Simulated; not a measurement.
**TiSiB4: elastic constants**

This session takes TiSiB4 and sets out to find the equilibrium cell, relax to small forces and stress and get the elastic tensor.

Computed with an electronic-structure code (DFT PBEsol, scalar-relativistic, plane waves, PAW, unless a step's input says otherwise).

1 further run of the same task is left out (it didn't finish).

### 1 The system as given

The structure is hexagonal, space group P6/mmm (No. 191). The conventional cell has a = 2.861 Å, b = 2.861 Å, c = 6.276 Å, α = 90.00°, β = 90.00°, γ = 120.00°. Around Ti (site symmetry 6/mmm) lie 12 B at 2.21 Å. Around Si (site symmetry 6/mmm) lie 12 B at 2.35 Å. 

As a file:

```xyz
6
Lattice="2.8608 0.0000 0.0000 -1.4304 2.4775 0.0000 0.0000 0.0000 6.2761" Properties=species:S:1:pos:R:3 pbc="T T T"
Ti    0.0000    0.0000    0.0000
Si    0.0000    0.0000    3.1380
B     0.0000    1.6517    4.8102
B     0.0000    1.6517    1.4659
B     1.4304    0.8258    4.8102
B     1.4304    0.8258    1.4659
```

The cell was made up by rule, so the compound may not exist in this form.

### 2 A first look at the start

Input file input.yaml:

```yaml
crystal:
  lattice:
    - [2.8608016144, 0.0, 0.0]
    - [-1.4304008072, 2.4775268733, 0.0]
    - [0.0, 0.0, 6.2760525409]
  atoms:
    - { symbol: Ti, position: [0.0, 0.0, 0.0] }
    - { symbol: Si, position: [0.0, 0.0, 0.5] }
    - { symbol: B, position: [0.3333333333, 0.6666666667, 0.76642941] }
    - { symbol: B, position: [0.3333333333, 0.6666666667, 0.23357059] }
    - { symbol: B, position: [0.6666666667, 0.3333333333, 0.76642941] }
    - { symbol: B, position: [0.6666666667, 0.3333333333, 0.23357059] }
basis:
  ecutwfc: 420
kpoints:
  mp_grid: { grid: [9, 9, 4] }
hamiltonian:
  xc: pbesol
scf:
  occupations: { method: gaussian, width: 0.1 }
output:
  forces: true
  stress: true
  eigenvalues: true
```

Run with:

```bash
$ dft run input.yaml --threads 1 --pin off --max-ram 1228MiB --backend cpu --events-out ev --progress --plain --runs-dir out
```

Output, shortened:

```text
[...]
SCF converged after 6 iterations
Free energy (F): -3706.615342 eV
[...]
E sigma→0 (E₀):  -3706.613483 eV
Entropy (-TS):   -0.003718 eV (-0.620 meV/atom)
Fermi energy:    16.075935 eV
[...]
--- Forces (eV/Å), atoms counted from 1 ---
  atom   1  Ti    -0.00000000     0.00000000     0.00000000
  atom   2  Si    -0.00000000     0.00000000     0.00000000
  atom   3  B      0.00000000     0.00000000    -1.22077588
  atom   4  B      0.00000000     0.00000000     1.22077588
  atom   5  B      0.00000000    -0.00000000    -1.22077588
  atom   6  B     -0.00000000    -0.00000000     1.22077588
[...]
--- Stress (GPa, compression-positive) ---
       43.429306       0.000000      -0.000000
        0.000000      43.429306      -0.000000
       -0.000000      -0.000000      53.907594
  P = ⅓ Tr σ = 46.9221 GPa (469.221 kbar)
--- Band table (eV; the first three rows and the last of 36) ---
  k-point 0: bands = ["-40.0868", "-16.8197", "-16.1880", "-16.1880", "-0.5722", "2.3452", "5.1474", "11.6133", "13.2500", "13.2500", "13.2943", "15.2667", "15.2667", "16.5224", "16.5224", "18.7996", "18.7996", "19.9286", "19.9972"]
[...]
```

It took 4 s on 1 thread of Arm Neoverse N1, shared host; peak memory 0.32 GiB.

From the probe: pressure 46.9 GPa, largest force 1.22 eV/Å, gap on this mesh none (metal). Stress or forces are large, so a loose relaxation on a coarse mesh comes first.

### 3 A loose first relaxation

Edit input.yaml of step 2 so:

```diff
@@ -24 +24,6 @@
   eigenvalues: true
+relax:
+  adjacent_minimum: "off"
+  f_tol: 0.05
+  max_steps: 80
+  cell: { stress_tol: 0.5 }
```

Run with:

```bash
$ dft run input.yaml --threads 1 --pin off --max-ram 1228MiB --backend cpu --events-out ev --progress --plain --runs-dir out
```

Output:

```text
Warning: RAYON_NUM_THREADS=1 ignored (pool sized by the plan → 1); use --threads N
Engine: dft, aarch64-unknown-linux-gnu
Pseudopotentials: kind: paw
Pseudopotential: Ti, paw, valence charge 12, recommended cutoff 420 eV (normal), Ti.paw
Pseudopotential: Si, paw, valence charge 4, recommended cutoff 420 eV (normal), Si.paw
Pseudopotential: B, paw, valence charge 3, recommended cutoff 420 eV (normal), B.paw
Functional definition: PBEsol
  exchange = pbesol_x
  correlation = pbesol_c
Crystal: 6 atoms, lattice volume = 44.483 Å³
Basis set: ecut = 420 eV, 897 PW (Γ), exchange–correlation on 40×40×90 points (8 copies of the dense FFT grid, shifted against one another)
Bands: 20, of which v1, the nominal top of the filled ones, is band 14 counted from 1 (13 counted from 0)
Symmetry: 24 space group operations
Space group: P6/mmm (ITA 191), of the structure as read, at distance tolerance 3.5e-5 Å
k-points: 36 of 324
Non-local potential: Ti, projectors of the file, l = 0: 3, l = 1: 2, l = 2: 3, l = 3: 1
Non-local potential: Si, projectors of the file, l = 0: 2, l = 1: 2, l = 2: 2
Non-local potential: B, projectors of the file, l = 0: 2, l = 1: 2, l = 2: 1
PAW form: soft (Blöchl's): semilocal exchange-correlation on the pseudo side does not see the compensation charge
PAW frozen core: Ti, regenerated for the run's functional, and the local potential with it (the file was generated under x = pbe(κ = 0.804, μ = 0.2195149727645171), c = pbe(β = 0.06672455060314922))
PAW frozen core: Si, regenerated for the run's functional, and the local potential with it (the file was generated under x = pbe(κ = 0.804, μ = 0.2195149727645171), c = pbe(β = 0.06672455060314922))
PAW frozen core: B, regenerated for the run's functional, and the local potential with it (the file was generated under x = pbe(κ = 0.804, μ = 0.2195149727645171), c = pbe(β = 0.06672455060314922))
PAW one-centre angular grid: Ti, 590 points (default); XC on 64 Gauss nodes
PAW one-centre angular grid: Si, 110 points (default); XC on 64 Gauss nodes
PAW one-centre angular grid: B, 110 points (default); XC on 64 Gauss nodes
Initial density: superposition of atomic densities (neutral atoms: chi_scale 0, normalization atom), corrected by the library's trained network
Initial wavefunctions: pseudopotential atomic-orbital guess
Functional: x = pbesol(κ = 0.804, μ = 0.12345679012345678), c = pbesol(β = 0.046)
SCF iter   1: F=—  HF=-3706.629287 eV  |F-HF|=—  |Δ(HF+E_count)|=         —  Δρ=9.87e-3  dr2=3.44e-2  ethr=1.77e-3  ⟨swp⟩=5.3  Hψ=3704  notcnv=0  defer=1
preconditioner: auto → none  [insulator: Δε(μ)=0.124 eV  Ē_g=9.805 eV  σ=0.100 eV  W_gap=0.60  n_scr=4 (ndim 8)  ℏωp=24.9 eV  f_vac=0.000  D(μ)=0.70/eV (n_scr^D=2)  ε∞_Penn≈7.4]
SCF iter   2: F=—  HF=-3706.616636 eV  |F-HF|=—  |Δ(HF+E_count)|=   1.27e-2  Δρ=3.54e-3  dr2=4.26e-3  ethr=1.23e-4  ⟨swp⟩=1.4  Hψ=1037  notcnv=0  defer=4
SCF iter   3: F=—  HF=-3706.615416 eV  |F-HF|=—  |Δ(HF+E_count)|=   1.22e-3  Δρ=6.01e-4  dr2=2.72e-4  ethr=1.52e-5  ⟨swp⟩=2.8  Hψ=1165  notcnv=0  defer=4
SCF iter   4: F=—  HF=-3706.615366 eV  |F-HF|=—  |Δ(HF+E_count)|=   4.97e-5  Δρ=2.37e-4  dr2=3.93e-5  ethr=9.70e-7  ⟨swp⟩=2.0  Hψ=917  notcnv=0  defer=5
SCF iter   5: F=—  HF=-3706.615342 eV  |F-HF|=—  |Δ(HF+E_count)|=   2.41e-5  Δρ=5.94e-5  dr2=7.88e-7  ethr=1.41e-7  ⟨swp⟩=2.1  Hψ=798  notcnv=0  defer=4
SCF iter   6: F=-3706.615342 eV  HF=-3706.615342 eV  |F-HF|=3.60e-9  |Δ(HF+E_count)|=   1.13e-8  Δρ=1.10e-5  dr2=1.79e-8  ethr=3.57e-10  ⟨swp⟩=8.5  Hψ=3222  notcnv=0
SCF 1 converged in 6 iterations: F = -3706.615342 eV  dr2 = 1.79e-8
relax step   1: F+E_penalty+E_count = -3706.61534204 eV  Δ(F+E_penalty+E_count) = +0.000e0 eV  max|allowed force component| = 1.221e0 eV/Å  Δτ_max = 0.0000 Å  P = +46.922 GPa  Ω = 44.483 Å³  (6 SCF iters, dr2 threshold 1.00e-7 eV, accepted)
Crystal: 6 atoms, lattice volume = 48.378 Å³
Basis set: ecut = 420 eV, 935 PW (Γ), exchange–correlation on 40×40×90 points (8 copies of the dense FFT grid, shifted against one another)
Initial density: handed on by an earlier stage of this run
Initial wavefunctions: those handed on with the density
SCF iter   1: F=—  HF=-3707.724152 eV  |F-HF|=—  |Δ(HF+E_count)|=         —  Δρ=2.14e-2  dr2=1.38e0  ethr=3.10e-3  ⟨swp⟩=5.3  Hψ=3295  notcnv=0
preconditioner: auto → none  [metal: Δε(μ)=0.023 eV  Ē_g=9.191 eV  σ=0.100 eV  W_gap=0.13  n_scr=4 (ndim 8)  ℏωp=23.9 eV  f_vac=0.000  D(μ)=1.19/eV (n_scr^D=4)]
SCF iter   2: F=—  HF=-3707.536073 eV  |F-HF|=—  |Δ(HF+E_count)|=   1.88e-1  Δρ=7.37e-3  dr2=6.45e-2  ethr=3.10e-3  ⟨swp⟩=2.1  Hψ=1279  notcnv=0  defer=46
SCF iter   3: F=—  HF=-3707.521106 eV  |F-HF|=—  |Δ(HF+E_count)|=   1.50e-2  Δρ=2.78e-3  dr2=3.92e-3  ethr=2.30e-4  ⟨swp⟩=2.0  Hψ=1066  notcnv=0  defer=47
SCF iter   4: F=—  HF=-3707.520752 eV  |F-HF|=—  |Δ(HF+E_count)|=   3.54e-4  Δρ=6.19e-4  dr2=1.05e-4  ethr=1.40e-5  ⟨swp⟩=2.6  Hψ=1109  notcnv=0  defer=47
SCF iter   5: F=—  HF=-3707.520789 eV  |F-HF|=—  |Δ(HF+E_count)|=   3.67e-5  Δρ=7.94e-5  dr2=1.51e-6  ethr=3.76e-7  ⟨swp⟩=2.8  Hψ=1187  notcnv=0  defer=47
SCF iter   6: F=-3707.520790 eV  HF=-3707.520790 eV  |F-HF|=3.61e-8  |Δ(HF+E_count)|=   1.13e-6  Δρ=7.20e-6  dr2=5.03e-8  ethr=2.14e-9  ⟨swp⟩=9.1  Hψ=3435  notcnv=0
SCF 2 converged in 6 iterations: F = -3707.520790 eV  dr2 = 5.03e-8
relax step   2: F+E_penalty+E_count = -3707.52078979 eV  Δ(F+E_penalty+E_count) = -9.054e-1 eV  max|allowed force component| = 3.783e-1 eV/Å  Δτ_max = 0.0337 Å  P = +19.099 GPa  Ω = 48.378 Å³  energy of the carried Pulay correction = -5.923e-3 eV  (6 SCF iters, dr2 threshold 6.00e-7 eV, accepted)
Crystal: 6 atoms, lattice volume = 51.579 Å³
Basis set: ecut = 420 eV, 983 PW (Γ), exchange–correlation on 40×40×90 points (8 copies of the dense FFT grid, shifted against one another)
iter 1 solved again at ethr=1.47e-3 eV; its pass at ethr=3.10e-3 eV (dr2=4.12e-1 eV) is discarded
SCF iter   1: F=—  HF=-3707.802466 eV  |F-HF|=—  |Δ(HF+E_count)|=         —  Δρ=1.30e-2  dr2=4.14e-1  ethr=1.47e-3  ⟨swp⟩=1.0  Hψ=4279  notcnv=0
preconditioner: auto → Kerker (q_TF=auto, 2.464 Å⁻¹)  [metal: Δε(μ)=0.076 eV  Ē_g=8.716 eV  σ=0.100 eV  W_gap=0.41  n_scr=10 (ndim 8)  ℏωp=23.1 eV  f_vac=0.000  D(μ)=0.90/eV (n_scr^D=2)]
SCF iter   2: F=—  HF=-3707.754973 eV  |F-HF|=—  |Δ(HF+E_count)|=   4.75e-2  Δρ=7.90e-3  dr2=1.68e-1  ethr=1.47e-3  ⟨swp⟩=1.0  Hψ=721  notcnv=0
SCF iter   3: F=—  HF=-3707.723143 eV  |F-HF|=—  |Δ(HF+E_count)|=   3.18e-2  Δρ=9.08e-4  dr2=9.67e-4  ethr=6.01e-4  ⟨swp⟩=2.2  Hψ=1138  notcnv=0
SCF iter   4: F=—  HF=-3707.723045 eV  |F-HF|=—  |Δ(HF+E_count)|=   9.77e-5  Δρ=1.64e-4  dr2=1.69e-5  ethr=3.46e-6  ⟨swp⟩=2.2  Hψ=1050  notcnv=0
SCF iter   5: F=—  HF=-3707.723045 eV  |F-HF|=—  |Δ(HF+E_count)|=   6.56e-7  Δρ=3.28e-5  dr2=1.06e-6  ethr=6.02e-8  ⟨swp⟩=2.4  Hψ=1097  notcnv=0
SCF iter   6: F=-3707.723044 eV  HF=-3707.723044 eV  |F-HF|=3.01e-9  |Δ(HF+E_count)|=   2.40e-7  Δρ=4.65e-6  dr2=6.71e-9  ethr=2.14e-9  ⟨swp⟩=5.7  Hψ=3012  notcnv=0
SCF 3 converged in 6 iterations: F = -3707.723044 eV  dr2 = 6.71e-9
relax step   3: F+E_penalty+E_count = -3707.72304442 eV  Δ(F+E_penalty+E_count) = -2.023e-1 eV  max|allowed force component| = 2.342e-2 eV/Å  Δτ_max = 0.0145 Å  P = +1.878 GPa  Ω = 51.579 Å³  energy of the carried Pulay correction = -1.043e-2 eV  (6 SCF iters, dr2 threshold 6.00e-7 eV, accepted)
[... 12 lines left out ...]
relax step   4: F+E_penalty+E_count = -3707.73792550 eV  Δ(F+E_penalty+E_count) = -1.488e-2 eV  max|allowed force component| = 2.697e-2 eV/Å  Δτ_max = 0.0037 Å  P = +0.004 GPa  Ω = 52.311 Å³  energy of the carried Pulay correction = -1.142e-2 eV  (6 SCF iters, dr2 threshold 6.00e-7 eV, accepted)
[... 12 lines left out ...]
relax step   5: F+E_penalty+E_count = -3707.73945392 eV  Δ(F+E_penalty+E_count) = -1.528e-3 eV  max|allowed force component| = 1.256e-2 eV/Å  Δτ_max = 0.0007 Å  P = +0.030 GPa  Ω = 52.256 Å³  energy of the carried Pulay correction = -1.135e-2 eV  (6 SCF iters, dr2 threshold 6.00e-7 eV, accepted)
[... 12 lines left out ...]
relax step   6: F+E_penalty+E_count = -3707.76204867 eV  Δ(F+E_penalty+E_count) = -2.259e-2 eV  max|allowed force component| = 1.172e-2 eV/Å  Δτ_max = 0.0000 Å  P = +0.552 GPa  Ω = 52.256 Å³  stress off target by 5.87e-1 GPa  SCF on the basis re-selected at this cell (its energy is not comparable with the rows above)  (6 SCF iters)
[... 13 lines left out ...]
relax step   7: F+E_penalty+E_count = -3707.76224016 eV  Δ(F+E_penalty+E_count) = -1.915e-4 eV  max|allowed force component| = 6.652e-4 eV/Å  Δτ_max = 0.0040 Å  P = -0.006 GPa  Ω = 52.452 Å³  energy of the carried Pulay correction = -2.553e-4 eV  (6 SCF iters, dr2 threshold 6.00e-7 eV, accepted)
iter 1 solved again at ethr=1.22e-7 eV; its pass at ethr=3.10e-3 eV (dr2=3.43e-5 eV) is discarded
SCF iter   1: F=—  HF=-3707.762455 eV  |F-HF|=—  |Δ(HF+E_count)|=         —  Δρ=3.76e-5  dr2=1.85e-8  ethr=1.22e-7  ⟨swp⟩=2.6  Hψ=5218  notcnv=0
preconditioner: auto → Kerker (q_TF=auto, 2.457 Å⁻¹)  [metal: Δε(μ)=0.042 eV  Ē_g=8.606 eV  σ=0.100 eV  W_gap=0.23  n_scr=10 (ndim 8)  ℏωp=22.9 eV  f_vac=0.000  D(μ)=1.03/eV (n_scr^D=4)]
SCF iter   2: F=—  HF=-3707.762431 eV  |F-HF|=—  |Δ(HF+E_count)|=   2.40e-5  Δρ=1.91e-5  dr2=4.94e-9  ethr=6.60e-11  ⟨swp⟩=2.3  Hψ=1208  notcnv=0
iter 3 did not close the SCF: its close was put off for the readings that it lacked (scf_convergence_deferred on its scf_iter line)
SCF iter   3: F=-3707.762431 eV  HF=-3707.762431 eV  |F-HF|=5.00e-12  |Δ(HF+E_count)|=   1.41e-8  Δρ=2.76e-7  dr2=1.24e-11  ethr=1.76e-11  ⟨swp⟩=1.0  Hψ=720  notcnv=0
iter 4 did not close the SCF: its close was put off for the readings that it lacked (scf_convergence_deferred on its scf_iter line)
SCF iter   4: F=-3707.762431 eV  HF=-3707.762431 eV  |F-HF|=4.55e-13  |Δ(HF+E_count)|=  1.05e-11  Δρ=1.07e-7  dr2=2.27e-12  ethr=1.00e-12  ⟨swp⟩=1.0  Hψ=720  notcnv=0
iter 5 did not close the SCF: its close was put off for the readings that it lacked (scf_convergence_deferred on its scf_iter line)
SCF iter   5: F=-3707.762431 eV  HF=-3707.762431 eV  |F-HF|=9.09e-13  |Δ(HF+E_count)|=  9.09e-13  Δρ=1.53e-8  dr2=1.51e-13  ethr=1.00e-12  ⟨swp⟩=1.0  Hψ=720  notcnv=0
iter 6 did not close the SCF: its close was put off for the readings that it lacked (scf_convergence_deferred on its scf_iter line)
SCF iter   6: F=-3707.762431 eV  HF=-3707.762431 eV  |F-HF|=1.36e-12  |Δ(HF+E_count)|=  9.09e-13  Δρ=2.32e-9  dr2=2.69e-15  ethr=1.00e-12  ⟨swp⟩=1.0  Hψ=720  notcnv=0
SCF iter   7: F=-3707.762431 eV  HF=-3707.762431 eV  |F-HF|=0.00e0  |Δ(HF+E_count)|=    0.00e0  Δρ=7.88e-10  dr2=3.96e-16  ethr=1.00e-12  ⟨swp⟩=1.7  Hψ=1961  notcnv=0
SCF 8 converged in 7 iterations: F = -3707.762431 eV  dr2 = 3.96e-16
relax step   8: F+E_penalty+E_count = -3707.76243072 eV  Δ(F+E_penalty+E_count) = -1.906e-4 eV  max|allowed force component| = 6.612e-4 eV/Å  Δτ_max = 0.0000 Å  P = -0.005 GPa  Ω = 52.452 Å³  stress off target by 1.46e-2 GPa  SCF on the basis re-selected at this cell (its energy is not comparable with the rows above)  (7 SCF iters)
basis re-selected at this cell: Δ(F+E_penalty+E_count) = -1.906e-4 eV, ΔP = +0.001 GPa vs the last step (what re-selecting the basis moved, of the pressure what is left beyond the Pulay correction that the steps carried, after the strain that the cell walked since its last selection, with what the two solves' SCF thresholds leave and, on support functions, any second-order correction that the steps lacked; it is no measure of the basis error at this ecutwfc). This SCF's stress stands 1.46e-2 GPa from its target on what of the cell is left free (relax.cell.stress_tol is 5.00e-1 GPa) and its largest allowed force component is 6.61e-4 eV/Å (relax.f_tol is 5.00e-2 eV/Å): within both
SCF converged after 7 iterations
Free energy (F): -3707.762431 eV
Harris-Foulkes:  -3707.762431 eV  (|F-HF|=0.00e0)
Internal energy: -3707.757289 eV  (E = F + TS)
E sigma→0 (E₀):  -3707.759860 eV
Entropy (-TS):   -0.005142 eV (-0.857 meV/atom)
Fermi energy:    13.317142 eV
--- Per-component energies (eV) ---
  E_band       = -57.898248
  E_kinetic    = 516.618792
  E_local      = -1319.462940  (includes V_loc(G=0)·N_el)
  E_nonlocal   = 79.267128
  E_hartree    = 588.225607
  E_xc         = -284.901612
  E_vxc        = -327.980748  (∫ρ·V_xc dr)
  E_paw        = -1822.302456  (= ΣΔE_a)
  E_vpaw       = -182.791777  (= ΣTr[D̂ρ^β])
  E_aug_tail   = 0.000083  (compensation charges beyond the density's cutoff)
  E_ewald      = -1465.431679
  E_core_change = 0.229789  (= ΣΔE_core)
  E_smearing   = -0.005142  (= −TS)
  E_closure    = -0.000000  (closes the sum)
  Σ components = -3707.762431   (vs F -3707.762431, Δ=0.00e0)
--- Forces (eV/Å), atoms counted from 1 ---
  atom   1  Ti     0.00000000     0.00000000     0.00000000
  atom   2  Si     0.00000000     0.00000000     0.00000000
  atom   3  B     -0.00000000     0.00000000     0.00066123
  atom   4  B     -0.00000000     0.00000000    -0.00066123
  atom   5  B      0.00000000    -0.00000000     0.00066123
  atom   6  B      0.00000000    -0.00000000    -0.00066123
  max |Σ_I F_I| component: 5.55e-17 eV/Å
--- Stress (GPa, compression-positive) ---
       -0.014634      -0.000000      -0.000000
       -0.000000      -0.014634       0.000000
       -0.000000       0.000000       0.014556
  P = ⅓ Tr σ = -0.0049 GPa (-0.049 kbar)
--- Band table (eV; the first three rows and the last of 36) ---
  k-point 0: bands = ["-43.2814", "-19.8241", "-19.4285", "-19.4285", "-1.9094", "0.4220", "3.2085", "8.7747", "10.7486", "11.3581", "11.3581", "12.8481", "12.8481", "14.0863", "14.0863", "15.4515", "15.4515", "15.8522", "17.1288", "17.1288"]
  k-point 1: bands = ["-43.2814", "-19.8241", "-19.4285", "-19.4285", "-1.7896", "0.0219", "3.9337", "7.4753", "11.4052", "11.4052", "11.9696", "12.7297", "12.7297", "14.0429", "14.0429", "15.5670", "15.5670", "15.6680", "17.4748", "17.4748"]
  k-point 2: bands = ["-43.2814", "-19.8242", "-19.4285", "-19.4285", "-1.6283", "-0.3527", "5.0981", "6.0425", "11.4594", "11.4594", "12.6104", "12.6104", "12.9551", "14.0024", "14.0024", "15.3545", "15.6780", "15.6780", "18.1307", "18.1307"]
  k-point 35: bands = ["-43.2058", "-19.7532", "-19.7532", "-19.7133", "4.1508", "4.1508", "4.6036", "5.1703", "5.1703", "5.5118", "9.2185", "9.2185", "11.1946", "11.1946", "11.6484", "15.5037", "16.8146", "16.8506", "16.8506", "16.9108"]
--- Relaxed structure (6 steps of the walk, 6 accepted, 2 SCFs on fresh bases) ---
  F+E_penalty+E_count = -3707.76243072 eV   max|allowed force component| = 6.612e-4 eV/Å   (the final SCF, on the basis selected at the relaxed cell)
  cell:  # Å, volume = 52.4522 Å³
    - [2.983512908489259, 5.047273996884605e-33, -6.725256917261798e-18]
    - [-1.4917564542446295, 2.5837979712704953, 3.3626284586308997e-18]
    - [-1.4753929650686478e-17, 2.0468251490450285e-33, 6.804196895411724]
  atoms:
    - { symbol: Ti, position: [-3.0966032734685157e-34, 4.4536242002958794e-36, -3.627797166103802e-19] }
    - { symbol: Si, position: [7.703719777548943e-34, 2.6316870274475475e-35, 0.5] }
    - { symbol: B, position: [0.33333333333333337, 0.6666666666666667, 0.7600883183308088] }
    - { symbol: B, position: [0.33333333333333337, 0.6666666666666667, 0.23991168166919116] }
    - { symbol: B, position: [0.6666666666666667, 0.33333333333333337, 0.7600883183308088] }
    - { symbol: B, position: [0.6666666666666667, 0.33333333333333337, 0.23991168166919116] }
```

Run time: 38 s. Hardware: 1 thread of Arm Neoverse N1, shared host; peak memory 0.35 GiB.

Relaxation path:

```csv
step,energy from step 1 (eV/cell),largest force component (eV/Å),pressure (GPa),volume (Å³)
1,0.0000,1.2208,46.92,44.48
2,-0.9054,0.3783,19.10,48.38
3,-1.1077,0.0234,1.88,51.58
4,-1.1226,0.0270,0.00,52.31
5,-1.1241,0.0126,0.03,52.26
6,-1.1467,0.0117,0.55,52.26
7,-1.1469,0.0007,-0.01,52.45
8,-1.1471,0.0007,0.00,52.45
```

Step 1 is the start. Steps 6, 8 each repeat the geometry before them on a plane-wave basis chosen anew, so the energy can jump there without any move.

|  | before | after | change |
| --- | --- | --- | --- |
| a (Å) | 2.861 | 2.984 | +4.3 % |
| b (Å) | 2.861 | 2.984 | +4.3 % |
| c (Å) | 6.276 | 6.804 | +8.4 % |
| volume (Å³/atom) | 7.41 | 8.74 | +17.9 % |
| shortest distance (Å) | 1.652 | 1.723 | +4.3 % |
| space group (0.01 Å) | P6/mmm | P6/mmm | same |

The run keeps the 24 symmetry operations of the start, so it could not have lowered the symmetry.

[end of part 1 of 4]
